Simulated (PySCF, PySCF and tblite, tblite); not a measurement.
# C6H12Si: conformers and averaged spectra, part 2 of 2

PySCF and tblite. Atoms count from 0. Earlier steps stand in the parts before.

## Step 6: Shieldings, conformer 1: BHandHLYP/pcSseg-1 in acetonitrile

The job: settings as JSON, then the geometry in Å.

```
{"job": {"xc": "BHandHLYP", "basis": "pcSseg-1", "solvent": "acetonitrile", "kind": "nmr", "pop": false}, "charge": 0, "multiplicity": 1}
Si     2.206239     0.443247     0.620409
C      0.917874    -0.051716    -0.709334
C      0.020238     1.149229    -0.913205
C     -1.233296     1.213784    -0.478364
C     -1.929523     0.090834     0.240929
C     -0.949079    -0.992252     0.699344
C      0.064576    -1.303995    -0.402736
H      3.008549     1.532999     0.092423
H      1.569405     0.900600     1.842063
H      3.078227    -0.676707     0.931726
H      1.438533    -0.233532    -1.666844
H      0.459937     1.992243    -1.440329
H     -1.834892     2.099216    -0.660820
H     -2.471639     0.489469     1.105131
H     -2.679083    -0.347752    -0.430184
H     -1.500244    -1.897878     0.969624
H     -0.415237    -0.648517     1.594002
H      0.705165    -2.136111    -0.091163
H     -0.465556    -1.613912    -1.310134
```

The log of the run:

```text
coarse grid: 15584 points
cycle   1  E = -525.0673492583  dE =  8.863e-01  |g| = 3.128e-01  |ddm| = 3.787e+00
cycle   2  E = -525.0898625064  dE = -2.251e-02  |g| = 1.925e-01  |ddm| = 5.089e-01
cycle   3  E = -525.0989682121  dE = -9.106e-03  |g| = 5.602e-02  |ddm| = 2.255e-01
cycle   4  E = -525.0997927800  dE = -8.246e-04  |g| = 8.155e-03  |ddm| = 6.263e-02
cycle   5  E = -525.0998074420  dE = -1.466e-05  |g| = 2.597e-03  |ddm| = 1.083e-02
cycle   6  E = -525.0998091570  dE = -1.715e-06  |g| = 6.009e-04  |ddm| = 2.907e-03
final grid: 143640 points
cycle   7  E = -525.1367876159  dE = -1.804e-05  |g| = 3.008e-03  |ddm| = 1.558e-02
cycle   8  E = -525.1367881959  dE = -5.800e-07  |g| = 2.653e-03  |ddm| = 5.257e-03
cycle   9  E = -525.1367899750  dE = -1.779e-06  |g| = 1.830e-04  |ddm| = 2.384e-03
cycle  10  E = -525.1367899821  dE = -7.093e-09  |g| = 8.211e-05  |ddm| = 2.893e-04
cycle  11  E = -525.1367899835  dE = -1.483e-09  |g| = 2.842e-05  |ddm| = 8.920e-05
cycle  12  E = -525.1367899837  dE = -1.908e-10  |g| = 4.740e-06  |ddm| = 2.533e-05
converged SCF energy = -525.1367899837

GIAO shielding tensors (ppm)
atom      isotropic    diamagn.    paramagn.     s11        s22        s33       span
  0 Si     422.787     878.246    -455.459    386.636    404.956    476.769     90.133
  1 C      161.071     249.112     -88.042    152.923    162.286    168.003     15.080
  2 C       45.915     256.541    -210.626    -75.403     56.931    156.217    231.620
  3 C       50.611     254.539    -203.927    -68.758     59.903    160.689    229.448
  4 C      157.458     246.289     -88.831    147.925    161.783    162.667     14.742
  5 C      162.333     246.809     -84.477    158.438    163.846    164.714      6.277
  6 C      157.735     245.368     -87.633    152.750    156.288    164.167     11.417
  7 H       28.462      29.627      -1.165     25.119     26.416     33.851      8.732
  8 H       28.488      29.791      -1.302     24.853     28.136     32.477      7.624
  9 H       28.416      29.577      -1.161     24.975     26.032     34.241      9.266
 10 H       29.762      30.847      -1.085     25.438     27.616     36.233     10.795
 11 H       25.616      31.762      -6.145     23.517     25.755     27.577      4.060
 12 H       25.859      30.473      -4.613     23.590     26.138     27.850      4.260
 13 H       29.701      29.401       0.300     25.409     27.537     36.159     10.750
 14 H       29.606      29.300       0.306     25.606     27.288     35.924     10.318
 15 H       30.068      29.960       0.108     25.113     28.107     36.984     11.871
 16 H       30.090      31.780      -1.690     25.948     29.333     34.989      9.041
 17 H       29.868      30.988      -1.121     25.479     28.248     35.876     10.397
 18 H       29.957      31.066      -1.108     25.586     28.062     36.224     10.637
```

Wall time 75 s (1 thread of Intel Xeon at 2.50GHz, shared host); peak memory 0.97 GiB.

Key values: HOMO -7.68 eV, LUMO 1.49 eV; dipole 0.88 D.

## Step 7: Shieldings, conformer 2: BHandHLYP/pcSseg-1 in acetonitrile

The job: settings as JSON, then the geometry in Å.

```
{"job": {"xc": "BHandHLYP", "basis": "pcSseg-1", "solvent": "acetonitrile", "kind": "nmr", "pop": false}, "charge": 0, "multiplicity": 1}
Si     2.465640    -0.474844    -0.486010
C      0.925058     0.160464     0.453455
C      0.118654    -1.039582     0.909637
C     -1.168532    -1.225544     0.644186
C     -2.007110    -0.214214    -0.086529
C     -1.373896     1.174365     0.021790
C      0.085859     1.121176    -0.431521
H      3.257185     0.638696    -0.980195
H      3.285919    -1.286534     0.395721
H      2.036595    -1.280987    -1.615186
H      1.206723     0.708261     1.371223
H      0.665842    -1.780650     1.489098
H     -1.680076    -2.119137     0.988068
H     -2.101187    -0.499075    -1.141687
H     -3.016498    -0.198826     0.336757
H     -1.423171     1.519482     1.059638
H     -1.924285     1.886288    -0.600152
H      0.113626     0.796823    -1.480720
H      0.523850     2.123091    -0.389553
```

The log of the run:

```text
coarse grid: 15584 points
cycle   1  E = -525.0672711223  dE =  8.774e-01  |g| = 3.139e-01  |ddm| = 3.799e+00
cycle   2  E = -525.0898633472  dE = -2.259e-02  |g| = 1.936e-01  |ddm| = 5.114e-01
cycle   3  E = -525.0991313582  dE = -9.268e-03  |g| = 5.514e-02  |ddm| = 2.251e-01
cycle   4  E = -525.0999367388  dE = -8.054e-04  |g| = 7.356e-03  |ddm| = 6.072e-02
cycle   5  E = -525.0999485622  dE = -1.182e-05  |g| = 2.358e-03  |ddm| = 9.239e-03
cycle   6  E = -525.0999500247  dE = -1.463e-06  |g| = 4.828e-04  |ddm| = 2.649e-03
final grid: 143640 points
cycle   7  E = -525.1369224522  dE = -1.922e-05  |g| = 3.055e-03  |ddm| = 1.827e-02
cycle   8  E = -525.1369231265  dE = -6.742e-07  |g| = 2.658e-03  |ddm| = 5.403e-03
cycle   9  E = -525.1369249294  dE = -1.803e-06  |g| = 1.701e-04  |ddm| = 2.411e-03
cycle  10  E = -525.1369249360  dE = -6.640e-09  |g| = 7.029e-05  |ddm| = 2.749e-04
cycle  11  E = -525.1369249371  dE = -1.084e-09  |g| = 1.984e-05  |ddm| = 8.054e-05
cycle  12  E = -525.1369249372  dE = -1.031e-10  |g| = 4.731e-06  |ddm| = 2.497e-05
converged SCF energy = -525.1369249372

GIAO shielding tensors (ppm)
atom      isotropic    diamagn.    paramagn.     s11        s22        s33       span
  0 Si     418.402     878.252    -459.850    383.424    396.973    474.808     91.384
  1 C      162.442     249.325     -86.883    153.394    162.972    170.962     17.568
  2 C       47.321     256.862    -209.541    -75.968     61.140    156.789    232.757
  3 C       49.388     254.650    -205.262    -68.360     56.478    160.046    228.405
  4 C      158.331     246.607     -88.276    147.861    160.130    167.003     19.143
  5 C      160.184     245.716     -85.532    154.177    158.997    167.377     13.200
  6 C      156.530     246.973     -90.443    150.447    154.727    164.416     13.969
  7 H       28.411      29.339      -0.928     24.857     26.390     33.985      9.128
  8 H       28.378      29.457      -1.080     24.886     26.182     34.066      9.180
  9 H       28.828      29.707      -0.879     25.452     27.666     33.366      7.914
 10 H       29.777      31.020      -1.243     26.426     27.226     35.679      9.253
 11 H       25.833      32.004      -6.170     23.381     25.790     28.329      4.947
 12 H       25.665      30.697      -5.032     23.242     26.011     27.743      4.501
 13 H       29.754      30.139      -0.385     26.793     26.864     35.604      8.811
 14 H       29.766      29.026       0.740     24.968     27.670     36.659     11.691
 15 H       30.438      30.795      -0.357     26.431     28.339     36.544     10.113
 16 H       30.019      29.633       0.386     25.233     28.005     36.819     11.586
 17 H       30.396      32.264      -1.869     25.394     30.565     35.228      9.834
 18 H       29.840      31.127      -1.287     24.685     28.825     36.010     11.325
```

Run time: 75 s. Hardware: 1 thread of Intel Xeon at 2.50GHz, shared host; peak memory 1 GiB.

In short: HOMO -7.78 eV, LUMO 1.57 eV; dipole 0.90 D.

## Step 8: Averages: properties at BHandHLYP/pcSseg-1 in acetonitrile

The job: settings as JSON, then the geometry in Å.

```
{"job": {"study": "conf", "smiles": "[SiH3][C@@H]1C=CCCC1", "search": {"seed": 3610, "n_embed": 60, "ff_keep": 14, "window": 2.5, "nmax": 10, "temps": [100, 298.15, 400, 500, 800], "t_ref": 298.15, "order": 0.0005, "w0": 200.0}, "level": {"nmr": {"xc": "BHandHLYP", "basis": "pcSseg-1", "solvent": "acetonitrile"}, "alter": {"geometry": "GFN1-xTB"}, "change": "BHandHLYP/pcSseg-1; solvent acetonitrile; GFN1-xTB geometries", "top": 4}, "kind": "conf"}, "charge": 0, "multiplicity": 1}
Si     2.206239     0.443247     0.620409
C      0.917874    -0.051716    -0.709334
C      0.020238     1.149229    -0.913205
C     -1.233296     1.213784    -0.478364
C     -1.929523     0.090834     0.240929
C     -0.949079    -0.992252     0.699344
C      0.064576    -1.303995    -0.402736
H      3.008549     1.532999     0.092423
H      1.569405     0.900600     1.842063
H      3.078227    -0.676707     0.931726
H      1.438533    -0.233532    -1.666844
H      0.459937     1.992243    -1.440329
H     -1.834892     2.099216    -0.660820
H     -2.471639     0.489469     1.105131
H     -2.679083    -0.347752    -0.430184
H     -1.500244    -1.897878     0.969624
H     -0.415237    -0.648517     1.594002
H      0.705165    -2.136111    -0.091163
H     -0.465556    -1.613912    -1.310134
```

The log of the run:

```text
conformer  sym    E(xTB)   E(DFT)   G(298.15 K)  weight  dipole/D
    1     C1      0.000    0.000    0.000   0.5776    0.877
    2     C1      0.719    0.334    0.185   0.4224    0.902

mean shielding (ppm) by class
class atoms           100 K   298.15 K      400 K      500 K      800 K
  0 Si 0            421.744    420.935      420.8    420.717    420.583
  1 C  1            161.397     161.65    161.692    161.718     161.76
  2 C  2             46.249     46.509     46.552     46.579     46.621
  3 C  3              50.32     50.095     50.057     50.034     49.997
  4 C  4            157.666    157.827    157.854     157.87    157.897
  5 C  5            161.822    161.425    161.359    161.318    161.253
  6 C  6            157.448    157.226    157.189    157.166    157.129
  7 H  7,8,9         28.475     28.491     28.493     28.495     28.497
  8 H  10            29.766     29.768     29.769     29.769      29.77
  9 H  11            25.668     25.708     25.715     25.719     25.725
 10 H  12            25.813     25.777     25.771     25.768     25.762
 11 H  13            29.714     29.724     29.725     29.726     29.728
 12 H  14            29.644     29.673     29.678     29.681     29.686
 13 H  15            30.156     30.225     30.236     30.243     30.254
 14 H  16            30.073      30.06     30.058     30.057     30.055
 15 H  17            29.993     30.091     30.107     30.117     30.133
 16 H  18            29.929     29.908     29.904     29.902     29.898
```

It took 2.5 min on 1 thread of Intel Xeon at 2.50GHz, shared host. This counts the runs that the step sums up.

Against the first level, at 298 K (shieldings, ppm; largest changes first):

```csv
atoms,PBE0/pcSseg-1,BHandHLYP/pcSseg-1 in acetonitrile,change
Si0,413.9,420.9,+7.1
C2,51.2,46.5,-4.7
C3,53.7,50.1,-3.6
"H7, H8, H9",27.89,28.49,+0.60
C4,157.4,157.8,+0.5
C5,161.8,161.4,-0.4
C6,157.5,157.2,-0.3
H13,29.56,29.72,+0.17
H14,29.52,29.67,+0.16
H16,29.93,30.06,+0.13
```

Weights: from PBE0/pcSseg-1 energies 1: 56 %, 2: 44 %; from BHandHLYP/pcSseg-1 in acetonitrile energies 1: 58 %, 2: 42 % (with a dispersion term where the level has one and the same thermal terms, so they don't follow from the SCF energies alone). Times: 2.8 min and 2.5 min.

## Step 9: Results

This closing draws on all 2 parts.

```
                            quantity                                                           value
                          conformers             2; the first in weight is no. 1 (C1), 56 % at 298 K
             root-mean-square dipole                                                          0.68 D
 averaged ¹³C shifts (PBE0/pcSseg-1)                        135.8, 133.2, 29.6, 29.4, 25.3, 25.1 ppm
  averaged ¹H shifts (PBE0/pcSseg-1)  6.00, 5.99, 3.82, 2.20, 2.16, 1.96, 1.93, 1.78, 1.64, 1.60 ppm
averaged ²⁹Si shifts (PBE0/pcSseg-1)                                                       -64.7 ppm
```

Conformer 1 leads with 56 % at 298 K, and its share goes from 72 % at 100 K to 49 % at 800 K. Among conformers over 5 %, H17 differs by 0.60 ppm, while the average moves by 0.14 ppm from 100 to 800 K. Between PBE0/pcSseg-1 and BHandHLYP/pcSseg-1 in acetonitrile, Si0 changes most, by 7.1 ppm of raw shielding (the geometries differ too); the energies behind both averages, dispersion terms included where typed, rank the same conformer first.
